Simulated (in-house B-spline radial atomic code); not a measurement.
# Rg⁴⁺: ionisation energy by several methods

One table from this session's results is given with a row withheld; the runs are named, their logs left out.

Program: in-house B-spline radial atomic code version 1. Level of theory: non-relativistic, several functionals, spin-polarised, exact exchange averaged over the configuration; spherical all-electron atom at the radial basis limit. These are calculated values, not measurements, unless marked.

**The system**

- element: roentgenium (Z = 111)
- charge: +4
- electrons: 107
- configuration: [Rn] 5f14 6d5 7s2
- nucleus: point

The outer shells:

[Rn] 5f14 6d5 7s2
```
[Rn] core
5f [↑↓][↑↓][↑↓][↑↓][↑↓][↑↓][↑↓]
6d [↑ ][↑ ][↑ ][↑ ][↑ ]
7s [↑↓]
```

Where spins are not typed, each open shell is filled with up spins first.

The configuration is taken from the isoelectronic series, and need not be the lowest at this charge.

The first run:

Input settings:

```ini
Z = 111
electrons = 107.0
configuration = [Rn] 5f14 6d5 7s2
hamiltonian = nr
method = camb3lyp
spin_polarised = True
exact_exchange = averaged over the configuration
```

Command:

```sh
python run_scf.py task.json out
```

One command runs all members of the session, one after another, from task.json.

Steps of the session up to this table: CAM-B3LYP, a range-separated hybrid; PBE0, a global hybrid; M06-2X, a global hybrid; TPSSh, a global hybrid; B3LYP, a global hybrid; B97-1, a global hybrid.

One table of the session follows, with a row left open; its other results are not shown here.

```
   method  ΔSCF (eV)
     PBE0          ?
   M06-2X     43.974
    TPSSh     42.538
    B3LYP     43.334
    B97-1     43.539
CAM-B3LYP     43.278
```

Q: Estimate the row for PBE0 from the others.

**Answer.** ΔSCF (eV): 42.655. In the column «ΔSCF (eV)» it lies between TPSSh (42.538) and CAM-B3LYP (43.278).

To keep in mind: Relativistic terms that a run leaves out are large in so heavy an atom.

Run times: 6 timed runs behind this needed 0.36 to 2.7 s of wall time each (median 0.58 s), on one thread (processor not recorded).
